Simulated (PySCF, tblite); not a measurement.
# C3H2OSe, a complex of two parts: NMR shifts, interaction energy, infrared bands, spin-spin couplings and core binding energies, part 2 of 3

tblite 0.8.0 and PySCF 2.14.0. Atoms count from 0, parts from 1. Earlier steps stand in the parts before.

### Step 6. Interaction energy: PBE0-D3(BJ)/def2-TZVPD

The job: settings as JSON, then the geometry in Å.

```
{"job": {"kind": "inter", "xc": "PBE0", "basis": "def2-TZVPD", "disp": "d3bj"}, "charge": 0, "multiplicity": 1, "parts": [{"atoms": "0-2", "charge": 0, "multiplicity": 1}, {"atoms": "3-6", "charge": 0, "multiplicity": 1}]}
O      1.339156    -0.656475     0.609095
C      0.347629    -0.278011     0.157128
Se    -1.119964     0.294859    -0.505563
C      0.789435    -3.583842    -0.862818
C     -0.254906    -3.331482    -1.416248
H      1.717929    -3.797347    -0.367442
H     -1.183559    -3.110128    -1.907167
```

With the program's defaults for keys left out, this is: PBE0-D3(BJ)/def2-TZVPD interaction energy, counterpoise and uncorrected, gas phase.

Standard output:

```text
part 1, own basis, geometry of the cluster
coarse grid: 17696 points
cycle   1  E = -2514.4572896083  dE = -3.705e-01  |g| = 6.736e-01  |ddm| = 1.882e+00
cycle   2  E = -2514.0967213335  dE =  3.606e-01  |g| = 1.545e+00  |ddm| = 9.736e-01
cycle   3  E = -2514.5253598358  dE = -4.286e-01  |g| = 1.728e-01  |ddm| = 7.380e-01
cycle   4  E = -2514.5296804804  dE = -4.321e-03  |g| = 1.206e-01  |ddm| = 2.204e-01
cycle   5  E = -2514.5337641915  dE = -4.084e-03  |g| = 1.812e-02  |ddm| = 9.477e-02
cycle   6  E = -2514.5338110271  dE = -4.684e-05  |g| = 3.750e-03  |ddm| = 1.207e-02
cycle   7  E = -2514.5338144675  dE = -3.440e-06  |g| = 5.673e-04  |ddm| = 3.454e-03
final grid: 35496 points
cycle   8  E = -2514.5338242646  dE =  1.133e-08  |g| = 6.173e-04  |ddm| = 1.092e-03
cycle   9  E = -2514.5338240673  dE =  1.973e-07  |g| = 1.010e-03  |ddm| = 1.232e-03
cycle  10  E = -2514.5338243232  dE = -2.559e-07  |g| = 3.205e-04  |ddm| = 8.927e-04
cycle  11  E = -2514.5338243435  dE = -2.031e-08  |g| = 3.590e-05  |ddm| = 2.067e-04
cycle  12  E = -2514.5338243438  dE = -2.838e-10  |g| = 9.278e-06  |ddm| = 2.369e-05
converged SCF energy = -2514.5338243438

part 2, own basis, geometry of the cluster
coarse grid: 3416 points
cycle   1  E = -77.2343385273  dE =  9.771e-02  |g| = 3.134e-01  |ddm| = 2.074e+00
cycle   2  E = -77.2384177602  dE = -4.079e-03  |g| = 2.808e-01  |ddm| = 8.015e-01
cycle   3  E = -77.2595327556  dE = -2.111e-02  |g| = 1.419e-02  |ddm| = 3.359e-01
cycle   4  E = -77.2595842039  dE = -5.145e-05  |g| = 1.782e-03  |ddm| = 1.144e-01
cycle   5  E = -77.2595847183  dE = -5.144e-07  |g| = 7.346e-04  |ddm| = 2.903e-03
final grid: 33160 points
cycle   6  E = -77.2561157379  dE = -1.376e-05  |g| = 3.532e-03  |ddm| = 7.977e-02
cycle   7  E = -77.2561134448  dE =  2.293e-06  |g| = 4.611e-03  |ddm| = 8.798e-03
cycle   8  E = -77.2561183118  dE = -4.867e-06  |g| = 1.562e-03  |ddm| = 5.266e-03
cycle   9  E = -77.2561189270  dE = -6.152e-07  |g| = 1.540e-04  |ddm| = 1.712e-03
cycle  10  E = -77.2561189328  dE = -5.858e-09  |g| = 8.657e-06  |ddm| = 4.560e-04
cycle  11  E = -77.2561189329  dE = -1.440e-11  |g| = 5.919e-07  |ddm| = 6.278e-05
converged SCF energy = -77.2561189329

part 1, own basis, relaxed alone
coarse grid: 17696 points
cycle   1  E = -2514.4571376202  dE = -3.715e-01  |g| = 6.740e-01  |ddm| = 1.882e+00
cycle   2  E = -2514.0944123255  dE =  3.627e-01  |g| = 1.549e+00  |ddm| = 9.752e-01
cycle   3  E = -2514.5252938757  dE = -4.309e-01  |g| = 1.733e-01  |ddm| = 7.399e-01
cycle   4  E = -2514.5296384847  dE = -4.345e-03  |g| = 1.210e-01  |ddm| = 2.210e-01
cycle   5  E = -2514.5337471838  dE = -4.109e-03  |g| = 1.818e-02  |ddm| = 9.502e-02
cycle   6  E = -2514.5337942719  dE = -4.709e-05  |g| = 3.761e-03  |ddm| = 1.209e-02
cycle   7  E = -2514.5337977326  dE = -3.461e-06  |g| = 5.691e-04  |ddm| = 3.463e-03
final grid: 35496 points
cycle   8  E = -2514.5338163285  dE =  1.157e-08  |g| = 6.223e-04  |ddm| = 1.103e-03
cycle   9  E = -2514.5338161240  dE =  2.045e-07  |g| = 1.026e-03  |ddm| = 1.247e-03
cycle  10  E = -2514.5338163888  dE = -2.648e-07  |g| = 3.215e-04  |ddm| = 9.033e-04
cycle  11  E = -2514.5338164091  dE = -2.032e-08  |g| = 3.650e-05  |ddm| = 2.071e-04
cycle  12  E = -2514.5338164094  dE = -2.819e-10  |g| = 9.317e-06  |ddm| = 2.404e-05
converged SCF energy = -2514.5338164094

part 2, own basis, relaxed alone
coarse grid: 3416 points
cycle   1  E = -77.2344074949  dE =  9.836e-02  |g| = 3.138e-01  |ddm| = 2.070e+00
cycle   2  E = -77.2384861432  dE = -4.079e-03  |g| = 2.813e-01  |ddm| = 7.925e-01
cycle   3  E = -77.2596686401  dE = -2.118e-02  |g| = 1.420e-02  |ddm| = 3.301e-01
cycle   4  E = -77.2597201767  dE = -5.154e-05  |g| = 1.741e-03  |ddm| = 1.142e-01
cycle   5  E = -77.2597207884  dE = -6.117e-07  |g| = 9.064e-05  |ddm| = 2.868e-03
final grid: 33160 points
cycle   6  E = -77.2561390726  dE = -1.429e-05  |g| = 3.150e-03  |ddm| = 1.241e-01
cycle   7  E = -77.2561395981  dE = -5.256e-07  |g| = 2.758e-03  |ddm| = 8.628e-03
cycle   8  E = -77.2561416112  dE = -2.013e-06  |g| = 2.353e-04  |ddm| = 5.590e-03
cycle   9  E = -77.2561416052  dE =  6.002e-09  |g| = 2.756e-04  |ddm| = 7.613e-04
cycle  10  E = -77.2561416245  dE = -1.925e-08  |g| = 1.192e-05  |ddm| = 1.843e-04
cycle  11  E = -77.2561416245  dE = -3.222e-11  |g| = 5.858e-07  |ddm| = 5.700e-05
converged SCF energy = -77.2561416245

cluster
final grid: 68656 points
cycle   1  E = -2591.7905337566  dE = -7.413e-04  |g| = 1.976e-02  |ddm| = 5.375e-01
cycle   2  E = -2591.7901305563  dE =  4.032e-04  |g| = 4.169e-02  |ddm| = 7.082e-02
cycle   3  E = -2591.7906513798  dE = -5.208e-04  |g| = 5.340e-03  |ddm| = 3.531e-02
cycle   4  E = -2591.7906559703  dE = -4.590e-06  |g| = 2.189e-03  |ddm| = 4.036e-03
cycle   5  E = -2591.7906568303  dE = -8.600e-07  |g| = 4.831e-04  |ddm| = 1.676e-03
cycle   6  E = -2591.7906568704  dE = -4.009e-08  |g| = 8.953e-05  |ddm| = 1.006e-03
cycle   7  E = -2591.7906568716  dE = -1.259e-09  |g| = 5.580e-05  |ddm| = 1.959e-04
cycle   8  E = -2591.7906568724  dE = -7.626e-10  |g| = 9.653e-06  |ddm| = 4.240e-05
converged SCF energy = -2591.7906568724

part 1 in the basis of the cluster
final grid: 68656 points
cycle   1  E = -2514.5338760191  dE = -5.171e-05  |g| = 3.393e-04  |ddm| = 3.698e-01
cycle   2  E = -2514.5338760669  dE = -4.781e-08  |g| = 1.264e-04  |ddm| = 9.030e-03
cycle   3  E = -2514.5338760669  dE = -2.683e-11  |g| = 9.699e-05  |ddm| = 5.192e-04
cycle   4  E = -2514.5338760681  dE = -1.151e-09  |g| = 4.276e-05  |ddm| = 1.465e-04
cycle   5  E = -2514.5338760685  dE = -4.084e-10  |g| = 2.354e-06  |ddm| = 4.318e-05
converged SCF energy = -2514.5338760685

part 2 in the basis of the cluster
final grid: 68656 points
cycle   1  E = -77.2561756008  dE = -5.644e-05  |g| = 6.522e-04  |ddm| = 2.809e-01
cycle   2  E = -77.2561759621  dE = -3.613e-07  |g| = 2.816e-04  |ddm| = 1.427e-02
cycle   3  E = -77.2561759810  dE = -1.896e-08  |g| = 1.417e-04  |ddm| = 1.469e-03
cycle   4  E = -77.2561759865  dE = -5.513e-09  |g| = 1.749e-06  |ddm| = 3.212e-04
cycle   5  E = -77.2561759865  dE = -1.279e-12  |g| = 1.183e-06  |ddm| = 1.160e-05
converged SCF energy = -77.2561759865

Interaction energy (kcal/mol)
  counterpoise       -1.631
  uncorrected        -1.699
  dispersion part    -1.251
  deformation         0.009
  binding            -1.621

Decomposition of the uncorrected value (kcal/mol)
  electrostatic      -1.725
  Pauli               1.819
  orbital            -0.542
  dispersion         -1.251

Charge of each part in the cluster: 0.001 -0.001
```

Run time: 31 s. Hardware: 1 thread of Arm Neoverse V1, shared host; peak memory 0.63 GiB.

Counterpoise interaction energy: -1.63 kcal/mol.

### Step 7. Infrared spectrum: PBE0-D3(BJ)/def2-SVPD

The job: settings as JSON, then the geometry in Å.

```
{"job": {"kind": "irdft", "xc": "PBE0", "basis": "def2-SVPD", "disp": "d3bj", "grid": 2}, "charge": 0, "multiplicity": 1, "parts": [{"atoms": "0-2", "charge": 0, "multiplicity": 1}, {"atoms": "3-6", "charge": 0, "multiplicity": 1}]}
O      1.339156    -0.656475     0.609095
C      0.347629    -0.278011     0.157128
Se    -1.119964     0.294859    -0.505563
C      0.789435    -3.583842    -0.862818
C     -0.254906    -3.331482    -1.416248
H      1.717929    -3.797347    -0.367442
H     -1.183559    -3.110128    -1.907167
```

With the program's defaults for keys left out, this is: PBE0-D3(BJ)/def2-SVPD harmonic vibrations by differences of gradients, gas phase.

Standard output:

```text
coarse grid: 33000 points
cycle   1  E = -2591.2010260472  dE = -3.073e-01  |g| = 6.562e-01  |ddm| = 5.539e+00
cycle   2  E = -2590.8885923537  dE =  3.124e-01  |g| = 1.446e+00  |ddm| = 1.746e+00
cycle   3  E = -2591.2802271583  dE = -3.916e-01  |g| = 1.990e-01  |ddm| = 1.022e+00
cycle   4  E = -2591.2885599219  dE = -8.333e-03  |g| = 1.069e-01  |ddm| = 3.242e-01
cycle   5  E = -2591.2917278214  dE = -3.168e-03  |g| = 2.388e-02  |ddm| = 1.284e-01
cycle   6  E = -2591.2918675973  dE = -1.398e-04  |g| = 7.403e-03  |ddm| = 3.330e-02
cycle   7  E = -2591.2918786359  dE = -1.104e-05  |g| = 3.583e-03  |ddm| = 9.379e-03
cycle   8  E = -2591.2918822059  dE = -3.570e-06  |g| = 2.767e-04  |ddm| = 4.371e-03
final grid: 68656 points
cycle   9  E = -2591.2918796830  dE =  2.189e-08  |g| = 4.030e-04  |ddm| = 2.313e-03
cycle  10  E = -2591.2918795286  dE =  1.544e-07  |g| = 8.384e-04  |ddm| = 1.335e-03
cycle  11  E = -2591.2918797296  dE = -2.011e-07  |g| = 8.897e-05  |ddm| = 8.974e-04
cycle  12  E = -2591.2918797312  dE = -1.552e-09  |g| = 3.485e-05  |ddm| = 1.011e-04
cycle  13  E = -2591.2918797314  dE = -2.574e-10  |g| = 4.890e-06  |ddm| = 2.926e-05
converged SCF energy = -2591.2918797314

mode    cm-1     km/mol
  1      32.0      0.07
  2      49.3      0.21
  3      65.0      0.34
  4      79.2      0.36
  5     468.6      2.29
  6     474.5      0.34
  7     660.5      1.57
  8     674.8      0.01
  9     679.4      5.30
 10     756.5    110.29
 11     767.5     80.33
 12    2078.8      0.54
 13    2146.1    716.67
 14    3417.9     95.25
 15    3523.8      0.40
```

Wall time 9.1 min (1 thread of Arm Neoverse V1, shared host); peak memory 0.64 GiB.

The strongest bands and the atoms that carry them:

```csv
cm⁻¹,km/mol,atoms
469,2.3,"C1 77 %, O0 21 %"
679,5.3,"O0 49 %, Se2 25 %, C1 25 %"
756,110.3,"H5 47 %, H6 45 %"
768,80.3,"H5 48 %, H6 44 %"
2146,716.7,"C1 64 %, O0 36 %"
3418,95.2,"H5 47 %, H6 45 %"
```

Strongest bands of the parts alone (cm⁻¹, km/mol): part 1: 473 (0), 680 (7), 2143 (819); part 2: 765 (90), 765 (90), 3418 (101).

On forming the cluster at 298.15 K and 1 atm (harmonic, kcal/mol): zero-point energy +0.30, all enthalpy terms beyond the electronic energy +0.59, −TΔS +6.00.

### Step 8. J couplings: B3LYP/pcSseg-1+pcJ-1

The job: settings as JSON, then the geometry in Å.

```
{"job": {"kind": "j", "xc": "B3LYP", "basis": "pcJ-1"}, "charge": 0, "multiplicity": 1, "parts": [{"atoms": "0-2", "charge": 0, "multiplicity": 1}, {"atoms": "3-6", "charge": 0, "multiplicity": 1}]}
O      1.339156    -0.656475     0.609095
C      0.347629    -0.278011     0.157128
Se    -1.119964     0.294859    -0.505563
C      0.789435    -3.583842    -0.862818
C     -0.254906    -3.331482    -1.416248
H      1.717929    -3.797347    -0.367442
H     -1.183559    -3.110128    -1.907167
```

With the program's defaults for keys left out, this is: B3LYP/pcJ-1 Se:pcSseg-1 indirect spin-spin coupling, non-relativistic, gas phase.

Standard output:

```text
coarse grid: 33000 points
cycle   1  E = -2591.9059319040  dE = -4.079e-01  |g| = 1.002e+00  |ddm| = 2.742e+00
cycle   2  E = -2591.3839710608  dE =  5.220e-01  |g| = 1.871e+00  |ddm| = 1.291e+00
cycle   3  E = -2591.9669154359  dE = -5.829e-01  |g| = 5.031e-01  |ddm| = 1.195e+00
cycle   4  E = -2592.0099600640  dE = -4.304e-02  |g| = 1.998e-01  |ddm| = 4.885e-01
cycle   5  E = -2592.0195742217  dE = -9.614e-03  |g| = 9.276e-02  |ddm| = 2.539e-01
cycle   6  E = -2592.0217304466  dE = -2.156e-03  |g| = 1.551e-02  |ddm| = 8.605e-02
cycle   7  E = -2592.0217666030  dE = -3.616e-05  |g| = 1.009e-02  |ddm| = 1.396e-02
cycle   8  E = -2592.0217922915  dE = -2.569e-05  |g| = 1.148e-03  |ddm| = 7.655e-03
cycle   9  E = -2592.0217926501  dE = -3.586e-07  |g| = 1.076e-04  |ddm| = 1.198e-03
final grid: 68656 points
cycle  10  E = -2592.0217606230  dE = -4.925e-10  |g| = 1.653e-04  |ddm| = 5.389e-04
cycle  11  E = -2592.0217605909  dE =  3.206e-08  |g| = 4.176e-04  |ddm| = 3.362e-04
cycle  12  E = -2592.0217606288  dE = -3.790e-08  |g| = 3.367e-05  |ddm| = 2.517e-04
cycle  13  E = -2592.0217606290  dE = -2.119e-10  |g| = 1.330e-05  |ddm| = 3.643e-05
converged SCF energy = -2592.0217606290

Indirect spin-spin couplings (Hz)
  i      j    bonds     total        FC       PSO       DSO        SD
  0 O    1 C    1     25.081    18.815    10.011    -0.084    -3.662
  0 O    3 C   99     -0.348    -0.366     0.013    -0.027     0.032
  0 O    5 H   99     -0.365    -0.306     0.010    -0.109     0.041
  0 O    6 H   99      0.241     0.163     0.013     0.085    -0.021
  3 C    4 C    1    211.859   190.420     8.776     0.048    12.616
  3 C    5 H    1    274.548   274.526    -1.088     0.404     0.705
  3 C    6 H    2     53.873    48.422     5.838    -1.211     0.823
  4 C    5 H    2     53.947    48.503     5.841    -1.222     0.825
  4 C    6 H    1    274.563   274.484    -1.070     0.441     0.709
  5 H    6 H    3     11.624     9.893     4.317    -3.215     0.629

== part 1 alone, relaxed ==
coarse grid: 17696 points
cycle   1  E = -2514.5905457054  dE = -4.994e-01  |g| = 9.543e-01  |ddm| = 2.110e+00
cycle   2  E = -2514.0652618691  dE =  5.253e-01  |g| = 1.851e+00  |ddm| = 1.202e+00
cycle   3  E = -2514.6393573177  dE = -5.741e-01  |g| = 4.448e-01  |ddm| = 1.162e+00
cycle   4  E = -2514.6696465677  dE = -3.029e-02  |g| = 2.062e-01  |ddm| = 4.824e-01
cycle   5  E = -2514.6815753066  dE = -1.193e-02  |g| = 7.150e-02  |ddm| = 2.565e-01
cycle   6  E = -2514.6827566127  dE = -1.181e-03  |g| = 8.768e-03  |ddm| = 6.732e-02
cycle   7  E = -2514.6827706047  dE = -1.399e-05  |g| = 1.337e-03  |ddm| = 1.026e-02
cycle   8  E = -2514.6827709920  dE = -3.873e-07  |g| = 1.575e-04  |ddm| = 1.796e-03
final grid: 35496 points
cycle   9  E = -2514.6827476410  dE =  1.003e-08  |g| = 2.909e-04  |ddm| = 4.002e-04
cycle  10  E = -2514.6827475134  dE =  1.276e-07  |g| = 7.868e-04  |ddm| = 8.541e-04
cycle  11  E = -2514.6827476624  dE = -1.490e-07  |g| = 4.521e-05  |ddm| = 6.050e-04
cycle  12  E = -2514.6827476626  dE = -2.547e-10  |g| = 8.398e-06  |ddm| = 3.643e-05
converged SCF energy = -2514.6827476626

Indirect spin-spin couplings (Hz)
  i      j    bonds     total        FC       PSO       DSO        SD
  0 O    1 C    1     26.319    19.646    10.233    -0.077    -3.483

== part 2 alone, relaxed ==
coarse grid: 3416 points
cycle   1  E = -77.2946038824  dE =  8.529e-02  |g| = 3.217e-01  |ddm| = 1.724e+00
cycle   2  E = -77.2977178192  dE = -3.114e-03  |g| = 2.977e-01  |ddm| = 5.037e-01
cycle   3  E = -77.3206203151  dE = -2.290e-02  |g| = 1.326e-02  |ddm| = 2.059e-01
cycle   4  E = -77.3206595551  dE = -3.924e-05  |g| = 1.723e-03  |ddm| = 1.043e-02
cycle   5  E = -77.3206601382  dE = -5.832e-07  |g| = 1.456e-04  |ddm| = 1.489e-03
final grid: 33160 points
cycle   6  E = -77.3389540487  dE = -3.302e-05  |g| = 2.407e-03  |ddm| = 9.147e-03
cycle   7  E = -77.3389542147  dE = -1.660e-07  |g| = 2.173e-03  |ddm| = 3.161e-03
cycle   8  E = -77.3389554324  dE = -1.218e-06  |g| = 3.747e-04  |ddm| = 1.579e-03
cycle   9  E = -77.3389554015  dE =  3.091e-08  |g| = 5.083e-04  |ddm| = 4.746e-04
cycle  10  E = -77.3389554664  dE = -6.499e-08  |g| = 5.754e-06  |ddm| = 2.808e-04
cycle  11  E = -77.3389554665  dE = -5.286e-12  |g| = 6.526e-07  |ddm| = 2.671e-06
converged SCF energy = -77.3389554665

Indirect spin-spin couplings (Hz)
  i      j    bonds     total        FC       PSO       DSO        SD
  0 C    1 C    1    213.584   192.029     8.861     0.017    12.678
  0 C    2 H    1    273.489   273.477    -0.996     0.305     0.703
  0 C    3 H    2     53.792    48.367     5.910    -1.312     0.827
  1 C    2 H    2     53.792    48.368     5.909    -1.312     0.827
  1 C    3 H    1    273.484   273.473    -0.996     0.305     0.703
  2 H    3 H    3     11.489     9.879     4.462    -3.482     0.631
```

Wall time 35 s (1 thread of Arm Neoverse V1, shared host); peak memory 0.8 GiB.

Couplings of 1 Hz or more over one to four bonds, nine at most for each number (isotopes 13C, 1H, 17O):

```csv
pair,bonds,J (Hz),Fermi contact (Hz)
C4–H6,1,274.6,274.5
C3–H5,1,274.5,274.5
C3–C4,1,211.9,190.4
O0–C1,1,25.1,18.8
C4–H5,2,53.9,48.5
C3–H6,2,53.9,48.4
H5–H6,3,11.6,9.9
```

The response was solved for the nuclei of C, H, O alone, so couplings that need other nuclei can be missing.

Quadrupole couplings from the field gradients of the same density:

```csv
atom,isotope,eQq/h (MHz),η
O0,17O,-0.969,0.00
```

Against the parts alone, each relaxed by itself:

```csv
pair,alone (Hz),in the cluster,change (Hz)
C3–C4,213.6,211.9,-1.7
O0–C1,26.3,25.1,-1.2
C4–H6,273.5,274.6,+1.1
C3–H5,273.5,274.5,+1.1
C4–H5,53.8,53.9,+0.2
H5–H6,11.5,11.6,+0.1
```

[end of part 2 of 3]
